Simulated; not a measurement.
# SnGe5O6: the cost of one run

Program: an electronic-structure code. Level of theory: DFT PBE, scalar-relativistic, plane waves, PAW. These are calculated values, not measurements.

### 1 The starting structure

The structure is tetragonal, space group P4mm (No. 99). The conventional cell has a = 3.670 Å, b = 3.670 Å, c = 13.983 Å, α = 90.00°, β = 90.00°, γ = 90.00°. Sn (site symmetry 4mm) is surrounded by 4 O at 2.21 Å. Ge (site symmetry 4mm) is surrounded by 4 O at 2.10 Å. Ge (site symmetry 4mm) has 4 O at 2.11 Å as nearest neighbours. Around O (site symmetry 2mm) lie 4 Ge at 2.10 Å. Around O (site symmetry 2mm) lie 4 Ge at 2.10 to 2.11 Å. Only part of the 9 independent sites is listed.

Structure file:

```
CELL_PARAMETERS angstrom
3.66960 0.00000 0.00000
0.00000 3.66960 0.00000
0.00000 0.00000 13.98277
ATOMIC_POSITIONS crystal
Sn 0.00000 0.00000 0.74747
Ge 0.00000 0.00000 0.07873
Ge 0.00000 0.00000 0.40528
Ge 0.50000 0.50000 0.25834
Ge 0.50000 0.50000 0.58593
Ge 0.50000 0.50000 0.93262
O 0.50000 0.00000 0.00509
O 0.50000 0.00000 0.33149
O 0.50000 0.00000 0.65923
O 0.00000 0.50000 0.00509
O 0.00000 0.50000 0.33149
O 0.00000 0.50000 0.65923
```

The cell was relaxed beforehand at this level, from a generated guess; it is a trial structure. At a tolerance of 0.02 Å it has space group P4mm (No. 99); it has 15.69 Å³/atom, an uncorrected energy of -1.08 eV/atom over the elements.

### 2 Bands, states and charges

input.yaml

```yaml
crystal:
  lattice:
    - [3.6695983507, 0.0, 0.0]
    - [0.0, 3.6695983507, 0.0]
    - [0.0, 0.0, 13.9827712674]
  atoms:
    - { symbol: Sn, position: [0.0, 0.0, 0.7474744201] }
    - { symbol: Ge, position: [0.0, 0.0, 0.0787270692] }
    - { symbol: Ge, position: [0.0, 0.0, 0.4052768769] }
    - { symbol: Ge, position: [0.5, 0.5, 0.2583441082] }
    - { symbol: Ge, position: [0.5, 0.5, 0.5859348861] }
    - { symbol: Ge, position: [0.5, 0.5, 0.9326247773] }
    - { symbol: O, position: [0.5, 0.0, 0.0050928854] }
    - { symbol: O, position: [0.5, 0.0, 0.3314864338] }
    - { symbol: O, position: [0.5, 0.0, 0.6592296118] }
    - { symbol: O, position: [0.0, 0.5, 0.0050928854] }
    - { symbol: O, position: [0.0, 0.5, 0.3314864338] }
    - { symbol: O, position: [0.0, 0.5, 0.6592296118] }
basis:
  ecutwfc: 420
kpoints:
  mp_grid: { grid: [8, 8, 2] }
  band_path:
    path:
      - [[0.0, 0.0, 0.0], [0.0, 0.5, 0.0], [0.5, 0.5, 0.0], [0.0, 0.0, 0.0], [0.0, 0.0, 0.5], [0.0, 0.5, 0.5], [0.5, 0.5, 0.5], [0.0, 0.0, 0.5]]
      - [[0.0, 0.5, 0.0], [0.0, 0.5, 0.5]]
      - [[0.5, 0.5, 0.0], [0.5, 0.5, 0.5]]
    npoints: 10
hamiltonian:
  xc: pbe
scf:
  occupations: { method: gaussian, width: 0.02 }
  n_extra_bands: 30
output:
  forces: true
  stress: true
  eigenvalues: true
  populations: true
  dos: { projected: true, de: 0.02, nscf_kmesh: { grid: [12, 12, 3] } }
  bader: false
  write_density: true
  write_potential: true
  elf: true
  volumetric_format: npy
```

Run with:

```console
dft run input.yaml --threads 1 --pin off --max-ram 2560MiB --backend cpu --events-out ev --progress --plain --runs-dir out
```

**Question.** How long does this run take on 1 thread of Intel Xeon at 2.50GHz (Skylake/Cascade Lake), shared host, and how much memory does it need?

About 5.9 min, with a peak of 1.1 GiB.
